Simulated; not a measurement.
**CdClHO (SMILES [OH][Cd][Cl]): energies and forces away from the minimum**

The task here is to estimate one member of a computed series from the others.

Program: an electronic-structure code, Gaussian basis. Level of theory: single points with forces in def2-TZVPP. These are calculated values, not measurements.

Levels: PBE-D4, r2SCAN-D4, PBE0-D4, wB97M-V, Hartree-Fock, MP2, CCSD, CCSD(T). Each coordinate is moved by a Gaussian draw of the width named (0.7 of it for atoms other than hydrogen): 0.09, 0.12, 0.09, 0.06 Å.

Cores are frozen in the correlated methods. Filled d shells of the heavier atoms are correlated. Core potentials replace the inner electrons past krypton, and spin-orbit coupling is left out.

2 further runs of the same task are left out: 2 set aside as unsound or not needed.

## Starting geometry

SMILES `[OH][Cd][Cl]`, 4 atoms, charge 0, spin multiplicity 1.

Atoms are counted from 1 here; the program's logs count them from 0.

Angles: Cd2–O1–H4 85.3°, O1–Cd2–Cl3 140.4°, O1–Cd2–H4 27.1°, Cl3–Cd2–H4 113.8°, O1–H4–Cd2 67.6°.

Coordinates:

```xyz
4
charge 0, multiplicity 1
O    -0.95070    0.68000   -0.79520
Cd    0.73230    0.26690   -0.04020
Cl    1.55750   -1.03610    1.03200
H    -1.28360    0.02890   -0.21680
```

Set-up of the first run:

pre/in.yaml reads:

```yaml
crystal:
  periodic: [false, false, false]
  atoms:
    - {symbol: O, position_ang: [-0.950700, 0.680000, -0.795200]}
    - {symbol: Cd, position_ang: [0.732300, 0.266900, -0.040200]}
    - {symbol: Cl, position_ang: [1.557500, -1.036100, 1.032000]}
    - {symbol: H, position_ang: [-1.283600, 0.028900, -0.216800]}
basis:
  gaussian: {orbitals: def2-SVP}
hamiltonian: {xc: pbe, dispersion: d4}
relax: {f_tol: 0.03, max_steps: 250}
```

The command line of these runs was not kept.

Among the steps run: A first relaxation in a small basis; Finding the minimum; The minimum at every level; Structure 1, width 0.09 Å; Structure 2, width 0.12 Å; Structure 3, width 0.09 Å; Structure 4, width 0.06 Å.

One of the session's tables, all rows but one given; the rest of the session is left out.

```
   method  RMS force component (eV/Å)  angle to CCSD(T) forces (°)  dipole (D)
   PBE-D4                       2.337                          2.6        1.94
r2SCAN-D4                       2.164                          0.7        2.02
  PBE0-D4                           ?                            ?           ?
  wB97M-V                       2.103                          1.5        2.01
  CCSD(T)                       2.131                    reference        2.00
```

Estimate the missing values for PBE0-D4.

As computed: RMS force component (eV/Å): 2.110; angle to CCSD(T) forces (°): 0.8; dipole (D): 2.00. In the column «RMS force component (eV/Å)» it lies between wB97M-V (2.103) and CCSD(T) (2.131).

Timing: 38 timed runs behind this (inputs of 4 atoms) took 0.51 to 75 s of wall time each (median 1.1 s), on 4 threads (processor not recorded). Among them: PBE-D4/def2-TZVPP (7 runs), 0.51 to 0.6 s each; PBE0-D4/def2-TZVPP (7 runs), 0.6 to 0.75 s each; r2SCAN-D4/def2-TZVPP (7 runs), 0.95 to 1.2 s each; wB97M-V/def2-TZVPP (7 runs), 1.6 to 2.1 s each; PBE0-D4/def2-TZVP relaxation, 4.3 s; CCSD(T)/def2-TZVPP (7 runs), 4.9 to 75 s each. Each time covers all that its run computed. The program was a development build.
